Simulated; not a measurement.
# H on a two-dimensional sheet of HfO₂ of the 1T type: a line through a two-coordinate scan, part 2 of 4

Aim: follow the energy of H on a two-dimensional sheet of HfO₂ of the 1T type (3 atoms of substrate and one adsorbate in a 1 × 1 cell) along one coordinate, height of H4 above the plane of O2, with the other held at position of H4 along the long diagonal of the hexagonal surface cell, from above O2 = 1.87 Å.

DFT PBE+D3(BJ), scalar-relativistic, plane waves, PAW. The steps go on from the part before.

## (4) The run at (1.87 Å, 0.09 Å)

input.yaml reads:

```yaml
crystal:
  lattice:
    - [3.2429183338, 0.0, 0.0]
    - [-1.6214591669, 2.8084496594, 0.0]
    - [0.0, 0.0, 18.9470812416]
  atoms:
    - { symbol: Hf, position: [0.0, 0.0, 0.2624964002] }
    - { symbol: O, position: [0.3333333333, 0.6666666667, 0.3138784896] }
    - { symbol: O, position: [0.6666666667, 0.3333333333, 0.2111143109] }
    - { symbol: H, position: [0.6666666667, 0.3333333333, 0.3186285616], spin: 1.0 }
basis:
  ecutwfc: 420
kpoints:
  mp_grid: { grid: [9, 9, 1] }
hamiltonian:
  xc: pbe
  pseudopotentials: { kind: paw, paw: { folder: soft_1 } }
  dispersion: d3bj
scf:
  occupations: { method: gaussian, width: 0.05 }
output:
  forces: true
  eigenvalues: true
  populations: true
magnetization:
  spin_polarized: true
efield:
  axis: 3
  dipole_correction: true
  ramp_width: 0.04
```

Started as:

```console
$ dft run input.yaml --threads 1 --pin off --max-ram 3072MiB --backend cpu --events-out ev --progress --plain --runs-dir out
```

Output:

```text
Warning: RAYON_NUM_THREADS=1 ignored (pool sized by the plan → 1); use --threads N
Engine: dft, aarch64-unknown-linux-gnu
Pseudopotentials: kind: paw
Pseudopotential: Hf, paw, valence charge 26, recommended cutoff 420 eV (normal), <dir>
Pseudopotential: O, paw, valence charge 6, recommended cutoff 420 eV (normal), <dir>
Pseudopotential: H, paw, valence charge 1, recommended cutoff 420 eV (normal), <dir>
Functional definition: PBE
  parameter kappa = 0.804
  parameter beta = 0.06672455060314922
  exchange = pbe_x(kappa = kappa, mu = beta*pi^2/3)
  correlation = pbe_c(beta = beta)
Crystal: 4 atoms, lattice volume = 172.562 Å³
Basis set: ecut = 420 eV, 3435 PW (Γ), exchange–correlation on 48×48×256 points (8 copies of the dense FFT grid, shifted against one another)
Bands: 24, of which v1, the nominal top of the filled ones, is band 20 counted from 1 (19 counted from 0)
Symmetry: 6 space group operations
k-points: 12 of 81 (time reversal used)
Non-local potential: Hf, projectors of the file, l = 0: 3, l = 1: 2, l = 2: 2, l = 3: 3
Non-local potential: O, projectors of the file, l = 0: 2, l = 1: 2, l = 2: 1
Non-local potential: H, projectors of the file, l = 0: 2, l = 1: 1
PAW form: soft (Blöchl's): semilocal exchange-correlation on the pseudo side does not see the compensation charge
PAW one-centre angular grid: Hf, 590 points (default); XC on 64 Gauss nodes
PAW one-centre angular grid: O, 110 points (default); XC on 64 Gauss nodes
PAW one-centre angular grid: H, 110 points (default); XC on 64 Gauss nodes
Initial density: superposition of atomic densities (neutral atoms: chi_scale 0, normalization atom)
Starting moments: Σ|m| = 1 μB on 1 of 4 sites
Initial wavefunctions: pseudopotential atomic-orbital guess
Functional: x = pbe(κ = 0.804, μ = 0.2195149727645171), c = pbe(β = 0.06672455060314922)
SCF iter   1: F=—  HF=-16878.521965 eV  |F-HF|=—  |Δ(HF+E_count)|=         —  Δρ=4.90e-2 (↑4.90e-2 ↓3.89e-2)  dr2=1.39e1  dr2_m=7.58e-2  M=1.000 μB ∫|m|=1.003 μB  β_m=0.30  ethr=3.10e-3  p=0.000 e·Å  D=5.03e-8 V/Å  ΔV_dip=-0.00 eV  dr2_dipole=1.83e-3  V_vac-E_F(+/−)=7.83/7.83 eV  ⟨swp⟩=7.7  Hψ=2955  notcnv=0
efield: sawtooth ramp at fractional position 0.7449 (placed from the atoms, in the widest stretch of the axis that holds none; the zero of the levels goes with the place), width 0.0400; the density the first Hamiltonian is built on has a dipole p = 0.000 e·Å; the dipole correction subtracts the counter field D = 5.03e-8 V/Å, which shifts the + side's vacuum level by -0.00 eV against the − side's; the planar-averaged density in the ramp window peaks in size at 1.0e-6 e/Å³
preconditioner: auto → none  [insulator: Δε(μ)=1.189 eV  Ē_g=17.646 eV  σ=0.050 eV  W_gap=1.00  n_scr=12 (ndim 8)  ℏωp=17.2 eV  f_vac=0.727  D(μ)=0.00/eV (n_scr^D=0)  ε∞_Penn≈1.9]
SCF iter   2: F=—  HF=-16874.833956 eV  |F-HF|=—  |Δ(HF+E_count)|=    3.69e0  Δρ=1.46e-2 (↑1.15e-2 ↓1.46e-2)  dr2=6.09e-1  dr2_m=7.24e-2  M=1.000 μB ∫|m|=1.003 μB  β_m=0.30  ethr=3.10e-3  p=0.018 e·Å  D=1.86e-2 V/Å  ΔV_dip=-0.35 eV  dr2_dipole=1.91e-3  V_vac-E_F(+/−)=5.98/6.33 eV  ⟨swp⟩=4.0  Hψ=1562  notcnv=0  defer=12  κ⁻¹=1.0e0(r=1)
SCF iter   3: F=—  HF=-16874.773961 eV  |F-HF|=—  |Δ(HF+E_count)|=   6.00e-2  Δρ=1.09e-2 (↑7.44e-3 ↓1.09e-2)  dr2=2.32e-1  dr2_m=4.58e-2  M=0.977 μB ∫|m|=0.982 μB  β_m=0.30  ethr=1.56e-3  p=-0.001 e·Å  D=-7.49e-4 V/Å  ΔV_dip=0.01 eV  dr2_dipole=2.04e-3  V_vac-E_F(+/−)=5.49/5.48 eV  ⟨swp⟩=2.4  Hψ=984  notcnv=0  defer=11  κ⁻¹=1.4e-2(r=2)
SCF iter   4: F=—  HF=-16874.782670 eV  |F-HF|=—  |Δ(HF+E_count)|=   8.71e-3  Δρ=6.65e-3 (↑5.42e-3 ↓6.65e-3)  dr2=9.30e-2  dr2_m=2.95e-2  M=0.975 μB ∫|m|=0.981 μB  β_m=0.30  ethr=5.94e-4  p=0.028 e·Å  D=2.95e-2 V/Å  ΔV_dip=-0.56 eV  dr2_dipole=4.48e-3  V_vac-E_F(+/−)=4.81/5.37 eV  ⟨swp⟩=3.0  Hψ=1040  notcnv=0  defer=10  κ⁻¹=1.3e-2(r=3)
SCF iter   5: F=—  HF=-16874.792689 eV  |F-HF|=—  |Δ(HF+E_count)|=   1.00e-2  Δρ=4.12e-3 (↑3.43e-3 ↓4.12e-3)  dr2=8.06e-3  dr2_m=1.94e-2  M=0.963 μB ∫|m|=0.971 μB  β_m=0.30  ethr=2.39e-4  p=0.014 e·Å  D=1.46e-2 V/Å  ΔV_dip=-0.28 eV  dr2_dipole=1.37e-4  V_vac-E_F(+/−)=4.64/4.92 eV  ⟨swp⟩=3.2  Hψ=934  notcnv=0  defer=10  κ⁻¹=4.5e-4(r=4)
SCF iter   6: F=—  HF=-16874.802971 eV  |F-HF|=—  |Δ(HF+E_count)|=   1.03e-2  Δρ=2.96e-3 (↑2.72e-3 ↓2.96e-3)  dr2=1.16e-3  dr2_m=1.24e-2  M=0.951 μB ∫|m|=0.960 μB  β_m=0.30  ethr=2.07e-5  p=0.020 e·Å  D=2.05e-2 V/Å  ΔV_dip=-0.39 eV  dr2_dipole=9.62e-6  V_vac-E_F(+/−)=4.61/5.00 eV  ⟨swp⟩=2.6  Hψ=1288  notcnv=0  defer=10  κ⁻¹=3.1e-5(r=5)
SCF iter   7: F=—  HF=-16874.808989 eV  |F-HF|=—  |Δ(HF+E_count)|=   6.02e-3  Δρ=2.23e-3 (↑2.21e-3 ↓2.23e-3)  dr2=2.20e-4  dr2_m=7.70e-3  M=0.935 μB ∫|m|=0.946 μB  β_m=0.30  ethr=2.98e-6  p=0.018 e·Å  D=1.92e-2 V/Å  ΔV_dip=-0.36 eV  dr2_dipole=8.54e-8  V_vac-E_F(+/−)=4.64/5.00 eV  ⟨swp⟩=2.6  Hψ=1041  notcnv=0  defer=10  κ⁻¹=1.3e-5(r=6)
SCF iter   8: F=—  HF=-16874.813276 eV  |F-HF|=—  |Δ(HF+E_count)|=   4.29e-3  Δρ=1.91e-3 (↑1.69e-3 ↓1.91e-3)  dr2=2.58e-4  dr2_m=5.05e-3  M=0.909 μB ∫|m|=0.920 μB  β_m=0.30  ethr=5.63e-7  p=0.018 e·Å  D=1.89e-2 V/Å  ΔV_dip=-0.36 eV  dr2_dipole=9.76e-7  V_vac-E_F(+/−)=4.66/5.01 eV  ⟨swp⟩=3.1  Hψ=1054  notcnv=0  defer=10  κ⁻¹=4.4e-7(r=7)
SCF iter   9: F=—  HF=-16874.816982 eV  |F-HF|=—  |Δ(HF+E_count)|=   3.71e-3  Δρ=1.82e-3 (↑1.48e-3 ↓1.82e-3)  dr2=7.87e-4  dr2_m=4.09e-3  M=0.870 μB ∫|m|=0.884 μB  β_m=0.30  ethr=5.63e-7  p=0.018 e·Å  D=1.88e-2 V/Å  ΔV_dip=-0.36 eV  dr2_dipole=1.26e-6  V_vac-E_F(+/−)=4.67/5.02 eV  ⟨swp⟩=2.7  Hψ=961  notcnv=0  defer=10  κ⁻¹=2.3e-7(r=8)
SCF iter  10: F=—  HF=-16874.820768 eV  |F-HF|=—  |Δ(HF+E_count)|=   3.79e-3  Δρ=1.78e-3 (↑1.48e-3 ↓1.78e-3)  dr2=1.19e-3  dr2_m=3.85e-3  M=0.836 μB ∫|m|=0.851 μB  β_m=0.30  ethr=5.63e-7  p=0.017 e·Å  D=1.83e-2 V/Å  ΔV_dip=-0.35 eV  dr2_dipole=2.17e-7  V_vac-E_F(+/−)=4.67/5.02 eV  ⟨swp⟩=3.3  Hψ=1045  notcnv=0  defer=10  κ⁻¹=3.4e-5(r=8)
SCF iter  11: F=—  HF=-16874.824607 eV  |F-HF|=—  |Δ(HF+E_count)|=   3.84e-3  Δρ=1.67e-3 (↑1.23e-3 ↓1.67e-3)  dr2=2.63e-3  dr2_m=2.65e-3  M=0.827 μB ∫|m|=0.842 μB  β_m=0.30  ethr=5.63e-7  p=0.018 e·Å  D=1.88e-2 V/Å  ΔV_dip=-0.36 eV  dr2_dipole=7.17e-7  V_vac-E_F(+/−)=4.65/5.01 eV  ⟨swp⟩=2.5  Hψ=922  notcnv=0  defer=10  κ⁻¹=2.0e-5(r=8)
SCF iter  12: F=—  HF=-16874.827072 eV  |F-HF|=—  |Δ(HF+E_count)|=   2.46e-3  Δρ=1.47e-3 (↑9.64e-4 ↓1.47e-3)  dr2=3.16e-3  dr2_m=1.57e-3  M=0.827 μB ∫|m|=0.842 μB  β_m=0.30  ethr=5.63e-7  p=0.018 e·Å  D=1.88e-2 V/Å  ΔV_dip=-0.36 eV  dr2_dipole=1.35e-6  V_vac-E_F(+/−)=4.64/4.99 eV  ⟨swp⟩=2.5  Hψ=778  notcnv=0  defer=10  κ⁻¹=5.3e-6(r=8)
SCF iter  13: F=—  HF=-16874.828589 eV  |F-HF|=—  |Δ(HF+E_count)|=   1.52e-3  Δρ=1.33e-3 (↑8.01e-4 ↓1.33e-3)  dr2=3.66e-3  dr2_m=9.24e-4  M=0.827 μB ∫|m|=0.842 μB  β_m=1.20  ethr=5.63e-7  p=0.018 e·Å  D=1.89e-2 V/Å  ΔV_dip=-0.36 eV  dr2_dipole=1.90e-6  V_vac-E_F(+/−)=4.63/4.99 eV  ⟨swp⟩=2.4  Hψ=769  notcnv=0  defer=10
Mixer restart at iter 13: flushing history
spin-set hold released at iteration 13 (site moments contracting): the magnetisation degrees of freedom join the quasi-Newton model from the next iteration; the mixer history was flushed
SCF iter  14: F=—  HF=-16874.829493 eV  |F-HF|=—  |Δ(HF+E_count)|=   9.04e-4  Δρ=4.89e-4 (↑4.30e-4 ↓4.89e-4)  dr2=7.35e-4  dr2_m=4.77e-5  M=0.818 μB ∫|m|=0.832 μB  β_m=1.20  ethr=5.63e-7  p=0.017 e·Å  D=1.83e-2 V/Å  ΔV_dip=-0.35 eV  dr2_dipole=2.02e-5  V_vac-E_F(+/−)=4.64/4.99 eV  ⟨swp⟩=3.0  Hψ=1209  notcnv=0  defer=10  κ⁻¹=1.0e0(r=1)
density mixer auto → broyden: gapped, with few screened modes (density of states about μ 0.51 of a free-electron gas's, 12 screened modes)
SCF iter  15: F=—  HF=-16874.829597 eV  |F-HF|=—  |Δ(HF+E_count)|=   1.04e-4  Δρ=3.61e-4 (↑3.61e-4 ↓3.49e-4)  dr2=3.96e-4  dr2_m=5.71e-5  M=0.805 μB ∫|m|=0.820 μB  β_m=1.20  ethr=5.63e-7  p=0.015 e·Å  D=1.60e-2 V/Å  ΔV_dip=-0.30 eV  dr2_dipole=2.35e-5  V_vac-E_F(+/−)=4.66/4.96 eV  ⟨swp⟩=2.9  Hψ=1015  notcnv=0  defer=9  κ⁻¹=2.7e-1(r=2)
SCF iter  16: F=—  HF=-16874.829714 eV  |F-HF|=—  |Δ(HF+E_count)|=   1.17e-4  Δρ=3.49e-4 (↑3.49e-4 ↓3.47e-4)  dr2=1.42e-4  dr2_m=1.01e-4  M=0.789 μB ∫|m|=0.804 μB  β_m=1.20  ethr=5.63e-7  p=0.016 e·Å  D=1.73e-2 V/Å  ΔV_dip=-0.33 eV  dr2_dipole=1.17e-7  V_vac-E_F(+/−)=4.65/4.98 eV  ⟨swp⟩=2.0  Hψ=837  notcnv=0  defer=9  κ⁻¹=2.4e-2(r=3)
SCF iter  17: F=—  HF=-16874.830065 eV  |F-HF|=—  |Δ(HF+E_count)|=   3.51e-4  Δρ=5.68e-4 (↑5.68e-4 ↓4.99e-4)  dr2=1.52e-4  dr2_m=3.67e-4  M=0.754 μB ∫|m|=0.769 μB  β_m=1.20  ethr=3.65e-7  p=0.016 e·Å  D=1.72e-2 V/Å  ΔV_dip=-0.33 eV  dr2_dipole=3.30e-8  V_vac-E_F(+/−)=4.65/4.98 eV  ⟨swp⟩=2.7  Hψ=963  notcnv=0  defer=8  κ⁻¹=3.3e-2(r=3)
SCF iter  18: F=—  HF=-16874.832046 eV  |F-HF|=—  |Δ(HF+E_count)|=   1.98e-3  Δρ=1.05e-3 (↑1.05e-3 ↓9.71e-4)  dr2=3.28e-4  dr2_m=1.48e-3  M=0.667 μB ∫|m|=0.683 μB  β_m=1.20  ethr=3.65e-7  p=0.017 e·Å  D=1.80e-2 V/Å  ΔV_dip=-0.34 eV  dr2_dipole=4.19e-6  V_vac-E_F(+/−)=4.67/5.01 eV  ⟨swp⟩=3.0  Hψ=1153  notcnv=0  defer=8  κ⁻¹=2.8e-2(r=4)
SCF iter  19: F=—  HF=-16874.833981 eV  |F-HF|=—  |Δ(HF+E_count)|=   1.93e-3  Δρ=2.01e-4 (↑2.01e-4 ↓1.99e-4)  dr2=6.54e-5  dr2_m=3.10e-5  M=0.641 μB ∫|m|=0.654 μB  β_m=1.20  ethr=3.65e-7  p=0.017 e·Å  D=1.73e-2 V/Å  ΔV_dip=-0.33 eV  dr2_dipole=3.97e-6  V_vac-E_F(+/−)=4.75/5.08 eV  ⟨swp⟩=3.2  Hψ=1359  notcnv=0  defer=8
Mixer restart at iter 19: flushing history
SCF iter  20: F=—  HF=-16874.834457 eV  |F-HF|=—  |Δ(HF+E_count)|=   4.76e-4  Δρ=2.36e-4 (↑2.36e-4 ↓1.96e-4)  dr2=5.77e-5  dr2_m=5.00e-5  M=0.631 μB ∫|m|=0.643 μB  β_m=1.20  ethr=1.68e-7  p=0.016 e·Å  D=1.64e-2 V/Å  ΔV_dip=-0.31 eV  dr2_dipole=2.23e-6  V_vac-E_F(+/−)=4.76/5.07 eV  ⟨swp⟩=2.5  Hψ=955  notcnv=0  defer=8  κ⁻¹=1.0e0(r=1)
SCF iter  21: F=—  HF=-16874.834601 eV  |F-HF|=—  |Δ(HF+E_count)|=   1.44e-4  Δρ=2.41e-4 (↑2.41e-4 ↓2.15e-4)  dr2=3.13e-5  dr2_m=6.22e-5  M=0.624 μB ∫|m|=0.636 μB  β_m=1.20  ethr=1.48e-7  p=0.016 e·Å  D=1.67e-2 V/Å  ΔV_dip=-0.32 eV  dr2_dipole=6.62e-9  V_vac-E_F(+/−)=4.76/5.08 eV  ⟨swp⟩=2.0  Hψ=728  notcnv=0  defer=8  κ⁻¹=3.5e-2(r=2)
SCF iter  22: F=—  HF=-16874.834401 eV  |F-HF|=—  |Δ(HF+E_count)|=   1.99e-4  Δρ=2.13e-4 (↑2.13e-4 ↓1.90e-4)  dr2=2.77e-5  dr2_m=4.45e-5  M=0.635 μB ∫|m|=0.648 μB  β_m=1.20  ethr=8.02e-8  p=0.016 e·Å  D=1.68e-2 V/Å  ΔV_dip=-0.32 eV  dr2_dipole=2.56e-8  V_vac-E_F(+/−)=4.76/5.08 eV  ⟨swp⟩=2.1  Hψ=776  notcnv=0  defer=8  κ⁻¹=2.0e-2(r=2)
SCF iter  23: F=—  HF=-16874.834787 eV  |F-HF|=—  |Δ(HF+E_count)|=   3.86e-4  Δρ=2.43e-4 (↑2.43e-4 ↓2.27e-4)  dr2=4.04e-5  dr2_m=6.91e-5  M=0.621 μB ∫|m|=0.633 μB  β_m=1.20  ethr=7.11e-8  p=0.016 e·Å  D=1.66e-2 V/Å  ΔV_dip=-0.32 eV  dr2_dipole=3.39e-7  V_vac-E_F(+/−)=4.76/5.08 eV  ⟨swp⟩=2.0  Hψ=947  notcnv=0  defer=8  κ⁻¹=3.7e-3(r=3)
SCF iter  24: F=—  HF=-16874.835382 eV  |F-HF|=—  |Δ(HF+E_count)|=   5.94e-4  Δρ=4.58e-4 (↑4.58e-4 ↓4.36e-4)  dr2=5.91e-5  dr2_m=2.91e-4  M=0.587 μB ∫|m|=0.599 μB  β_m=1.20  ethr=7.11e-8  p=0.016 e·Å  D=1.68e-2 V/Å  ΔV_dip=-0.32 eV  dr2_dipole=1.28e-7  V_vac-E_F(+/−)=4.77/5.09 eV  ⟨swp⟩=3.0  Hψ=1119  notcnv=0  defer=8  κ⁻¹=3.2e-3(r=4)
SCF iter  25: F=—  HF=-16874.836557 eV  |F-HF|=—  |Δ(HF+E_count)|=   1.17e-3  Δρ=5.73e-4 (↑5.73e-4 ↓5.58e-4)  dr2=7.50e-5  dr2_m=4.71e-4  M=0.537 μB ∫|m|=0.548 μB  β_m=1.20  ethr=7.11e-8  p=0.016 e·Å  D=1.65e-2 V/Å  ΔV_dip=-0.31 eV  dr2_dipole=3.58e-8  V_vac-E_F(+/−)=4.77/5.08 eV  ⟨swp⟩=3.5  Hψ=1253  notcnv=0  defer=8
Mixer restart at iter 25: flushing history
SCF iter  26: F=—  HF=-16874.837082 eV  |F-HF|=—  |Δ(HF+E_count)|=   5.25e-4  Δρ=1.70e-4 (↑1.39e-4 ↓1.70e-4)  dr2=4.06e-5  dr2_m=1.59e-5  M=0.531 μB ∫|m|=0.541 μB  β_m=1.20  ethr=7.11e-8  p=0.016 e·Å  D=1.66e-2 V/Å  ΔV_dip=-0.31 eV  dr2_dipole=2.01e-7  V_vac-E_F(+/−)=4.75/5.07 eV  ⟨swp⟩=3.2  Hψ=1223  notcnv=0  defer=8  κ⁻¹=1.0e0(r=1)
SCF iter  27: F=—  HF=-16874.837235 eV  |F-HF|=—  |Δ(HF+E_count)|=   1.53e-4  Δρ=7.73e-5 (↑7.69e-5 ↓7.73e-5)  dr2=1.36e-5  dr2_m=4.12e-7  M=0.531 μB ∫|m|=0.540 μB  β_m=1.20  ethr=7.11e-8  p=0.016 e·Å  D=1.64e-2 V/Å  ΔV_dip=-0.31 eV  dr2_dipole=3.20e-7  V_vac-E_F(+/−)=4.75/5.06 eV  ⟨swp⟩=2.8  Hψ=916  notcnv=0  defer=8  κ⁻¹=7.3e-2(r=2)
SCF iter  28: F=—  HF=-16874.837317 eV  |F-HF|=—  |Δ(HF+E_count)|=   8.24e-5  Δρ=5.32e-5 (↑4.78e-5 ↓5.32e-5)  dr2=6.47e-6  dr2_m=1.58e-7  M=0.531 μB ∫|m|=0.540 μB  β_m=1.20  ethr=3.48e-8  p=0.016 e·Å  D=1.67e-2 V/Å  ΔV_dip=-0.32 eV  dr2_dipole=1.45e-7  V_vac-E_F(+/−)=4.75/5.06 eV  ⟨swp⟩=2.0  Hψ=927  notcnv=0  defer=8  κ⁻¹=2.6e-2(r=3)
SCF iter  29: F=—  HF=-16874.837356 eV  |F-HF|=—  |Δ(HF+E_count)|=   3.84e-5  Δρ=2.88e-5 (↑2.70e-5 ↓2.88e-5)  dr2=1.64e-6  dr2_m=6.06e-8  M=0.531 μB ∫|m|=0.540 μB  β_m=1.20  ethr=1.66e-8  p=0.016 e·Å  D=1.66e-2 V/Å  ΔV_dip=-0.31 eV  dr2_dipole=6.63e-8  V_vac-E_F(+/−)=4.75/5.06 eV  ⟨swp⟩=2.0  Hψ=834  notcnv=0  defer=8  κ⁻¹=4.6e-3(r=4)
SCF iter  30: F=—  HF=-16874.837384 eV  |F-HF|=—  |Δ(HF+E_count)|=   2.77e-5  Δρ=7.85e-6 (↑7.08e-6 ↓7.85e-6)  dr2=1.12e-7  dr2_m=8.89e-9  M=0.531 μB ∫|m|=0.540 μB  β_m=1.20  ethr=4.21e-9  p=0.016 e·Å  D=1.67e-2 V/Å  ΔV_dip=-0.32 eV  dr2_dipole=6.90e-10  V_vac-E_F(+/−)=4.75/5.06 eV  ⟨swp⟩=2.4  Hψ=957  notcnv=0  defer=8  κ⁻¹=3.1e-4(r=5)
SCF iter  31: F=—  HF=-16874.837387 eV  |F-HF|=—  |Δ(HF+E_count)|=   3.14e-6  Δρ=3.35e-6 (↑3.21e-6 ↓3.35e-6)  dr2=2.32e-8  dr2_m=1.39e-9  M=0.531 μB ∫|m|=0.540 μB  β_m=1.20  ethr=2.56e-10  p=0.016 e·Å  D=1.67e-2 V/Å  ΔV_dip=-0.32 eV  dr2_dipole=1.40e-11  V_vac-E_F(+/−)=4.75/5.06 eV  ⟨swp⟩=11.2  Hψ=3332  notcnv=0  κ⁻¹=5.6e-5(r=6)
SCF iter  32: F=—  HF=-16874.837388 eV  |F-HF|=—  |Δ(HF+E_count)|=   9.08e-7  Δρ=1.22e-6 (↑1.22e-6 ↓1.04e-6)  dr2=2.19e-9  dr2_m=6.83e-10  M=0.531 μB ∫|m|=0.540 μB  β_m=1.20  ethr=5.95e-11  p=0.016 e·Å  D=1.67e-2 V/Å  ΔV_dip=-0.32 eV  dr2_dipole=7.50e-12  V_vac-E_F(+/−)=4.75/5.06 eV  ⟨swp⟩=6.5  Hψ=2503  notcnv=0  κ⁻¹=6.7e-6(r=7)
SCF iter  33: F=-16874.837388 eV  HF=-16874.837388 eV  |F-HF|=1.86e-8  |Δ(HF+E_count)|=   1.08e-7  Δρ=3.78e-7 (↑3.05e-7 ↓3.78e-7)  dr2=2.45e-10  dr2_m=4.07e-11  M=0.531 μB ∫|m|=0.540 μB  ethr=5.61e-12  p=0.016 e·Å  D=1.67e-2 V/Å  ΔV_dip=-0.32 eV  dr2_dipole=3.41e-13  V_vac-E_F(+/−)=4.75/5.06 eV  ⟨swp⟩=4.8  Hψ=1838  notcnv=0
SCF 1 converged in 33 iterations: F = -16874.837388 eV  dr2 = 2.45e-10
at 5 of the mixer's solves, the last at iteration 24, it left a direction of its history that read negative out of its fit and stepped the other way along it
this state was not tested for a lower state beside it, because the mixer in use, unlike msr1, does not test its closes by its own steps (another_mixer; see scf.mixing.algorithm and scf.lower_state_search)
SCF converged after 33 iterations
Magnetization: 0.5309 μB (19.7654 up, 19.2346 down)
Absolute magnetization: 0.5399 μB (∫|ρ↑−ρ↓|, with the PAW one-centre terms)
Spin contamination: 0.0026 ħ² per cell (⟨S²⟩ above its minimum at these occupations)
Per-site moments (μB) at R_I (Å): [(0.02302776289437463, 0.8704910962710857), (0.16238250293534381, 0.7732154264996387), (0.05424351124190727, 0.8402960125900932), (0.20724694145277653, 0.7732154264996387)]
Free energy (F): -16874.837388 eV
Harris-Foulkes:  -16874.837388 eV  (|F-HF|=1.86e-8)
Internal energy: -16874.835455 eV  (E = F + TS)
E sigma→0 (E₀):  -16874.836421 eV
Entropy (-TS):   -0.001933 eV (-0.483 meV/atom)
Fermi energy:    -0.702941 eV
Dipole field:    D = 0.016651 V/Å  (p = 0.015879 e·Å, saw-weighted, corrected)
Work function:   Φ+ = 4.7465 eV   Φ− = 5.0619 eV
Levels:          The Fermi level and band energies are counted from a zero that moves with the ramp; work functions are not
--- Per-component energies (eV) ---
  E_band       = -661.657598
  E_kinetic    = 759.130870
  E_local      = -42787.546442  (includes V_loc(G=0)·N_el)
  E_nonlocal   = 169.715238
  E_hartree    = 20899.310798
  E_xc         = -419.098637
  E_vxc        = -449.727340  (∫ρ·V_xc dr)
  E_paw        = -8026.280878  (= ΣΔE_a)
  E_vpaw       = -151.864327  (= ΣTr[D̂ρ^β])
  E_aug_tail   = 0.000568  (compensation charges beyond the density's cutoff)
  E_efield     = 0.000132  (sawtooth field / dipole correction)
  E_vefield    = 0.011778  (∫n·V_field dr)
  E_ewald      = 12530.337872
  E_disp       = -0.404975  (pairwise vdW)
  E_smearing   = -0.001933  (= −TS)
  E_closure    = 0.000000  (closes the sum)
  Σ components = -16874.837388   (vs F -16874.837388, Δ=0.00e0)
--- Forces (eV/Å), atoms counted from 1 ---
  atom   1  Hf    -0.00000000    -0.00000000    -0.92011461
  atom   2  O      0.00000000    -0.00000000     1.40505232
  atom   3  O     -0.00000000    -0.00000000    -1.14501309
  atom   4  H      0.00000000    -0.00000000     0.66009049
  max |Σ_I F_I| component: 1.51e-5 eV/Å
--- Band table (eV; the first three rows and the last of 24) ---
  k-point 0 ↑: bands = ["-63.6159", "-32.5229", "-32.0713", "-32.0713", "-21.2132", "-19.2526", "-13.4512", "-13.4451", "-13.4451", "-13.3951", "-13.3951", "-13.3248", "-13.2944", "-7.5013", "-7.5013", "-7.1742", "-5.4181", "-4.1431", "-4.1431", "-2.2157", "1.2071", "1.2071", "2.9207", "3.6101"]
  k-point 1 ↑: bands = ["-63.6115", "-32.5009", "-32.1797", "-32.0898", "-21.0170", "-19.3440", "-13.4522", "-13.4392", "-13.4369", "-13.4008", "-13.3960", "-13.3341", "-13.3076", "-7.7632", "-7.3527", "-7.0351", "-5.2205", "-4.5176", "-4.3213", "-1.9005", "1.3366", "1.5024", "2.9855", "3.7862"]
  k-point 2 ↑: bands = ["-63.6004", "-32.4684", "-32.4169", "-32.1362", "-20.5707", "-19.5219", "-13.4447", "-13.4241", "-13.4215", "-13.4133", "-13.3987", "-13.3550", "-13.3362", "-8.2882", "-6.9960", "-6.7931", "-5.5968", "-4.6691", "-4.1372", "-1.5728", "1.7121", "2.1718", "2.9516", "4.1757"]
  k-point 11 ↓: bands = ["-63.5534", "-32.6168", "-32.6078", "-32.2697", "-19.7021", "-19.3499", "-13.4251", "-13.4170", "-13.4169", "-13.4047", "-13.3629", "-13.3511", "-13.3450", "-8.5286", "-6.7727", "-6.4631", "-4.8966", "-4.7465", "-4.4374", "0.3312", "1.4441", "2.6772", "5.2837", "6.2592"]
--- Löwdin populations: 4 sites ---
  site symbol       q [e]    m [muB]
     0     Hf     24.6818     0.0571
     1      O      6.5984     0.1732
     2      O      6.6349     0.0642
     3      H      0.9379     0.2244
  spilling = 0.003772 (of n_electrons = 39.000000)
```

Run time: 27 s. Hardware: 1 thread of Arm Neoverse V2, shared host; peak memory 0.4 GiB.

This gives work function 4.75 eV (top face), 5.06 eV (bottom face); dipole along +c 0.016 e·Å per cell.

[end of part 2 of 4]
